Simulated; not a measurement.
# Li3CrS4: a listed cell, distorted in several ways

Computed with an electronic-structure code (DFT r2SCAN, scalar-relativistic, plane waves, PAW, unless a step's input says otherwise).

## Step 1: The system as given

Symmetry: P-43m, No. 215, cubic system. The conventional cell has a = 5.939 Å, b = 5.939 Å, c = 5.939 Å, α = 90.00°, β = 90.00°, γ = 90.00°. Li (site symmetry -42m) has 4 S at 2.46 Å as nearest neighbours. Cr (site symmetry -43m) has 4 S at 2.13 Å as nearest neighbours. S (site symmetry 3m) has 1 Cr at 2.13 Å and 3 Li at 2.46 Å as nearest neighbours.

As a file:

```
Li Cr S
1.0
     5.93878    0.00000    0.00000
     0.00000    5.93878    0.00000
     0.00000    0.00000    5.93878
Li Cr S
3 1 4
Direct
  0.00000 0.00000 0.50000
  0.00000 0.50000 0.00000
  0.50000 0.00000 0.00000
  0.00000 0.00000 0.00000
  0.20744 0.20744 0.20744
  0.20744 0.79256 0.79256
  0.79256 0.20744 0.79256
  0.79256 0.79256 0.20744
```

The structure comes from the Materials Project (structure only).

(A quick probe on a coarse mesh, which set the mesh and smearing, is not shown.)

## Step 3: Reference: the cell as listed

Contents of input.yaml:

```yaml
crystal:
  lattice:
    - [5.938776, 0.0, 0.0]
    - [0.0, 5.938776, 0.0]
    - [0.0, 0.0, 5.938776]
  atoms:
    - { symbol: Li, position: [0.0, 0.0, 0.5] }
    - { symbol: Li, position: [0.0, 0.5, 0.0] }
    - { symbol: Li, position: [0.5, 0.0, 0.0] }
    - { symbol: Cr, position: [0.0, 0.0, 0.0], spin: 1.2 }
    - { symbol: S, position: [0.207437, 0.207437, 0.207437] }
    - { symbol: S, position: [0.207437, 0.792563, 0.792563] }
    - { symbol: S, position: [0.792563, 0.207437, 0.792563] }
    - { symbol: S, position: [0.792563, 0.792563, 0.207437] }
basis:
  ecutwfc: 500
kpoints:
  mp_grid: { grid: [6, 6, 6] }
hamiltonian:
  xc: r2scan
scf:
  occupations: { method: gaussian, width: 0.1 }
output:
  forces: true
  stress: true
  eigenvalues: true
  populations: true
magnetization:
  spin_polarized: true
```

**Question.** How long does this run take on 1 thread of an x86-64 CPU, shared host, and how much memory does it need?

About 2.1 min, with a peak of 0.95 GiB.
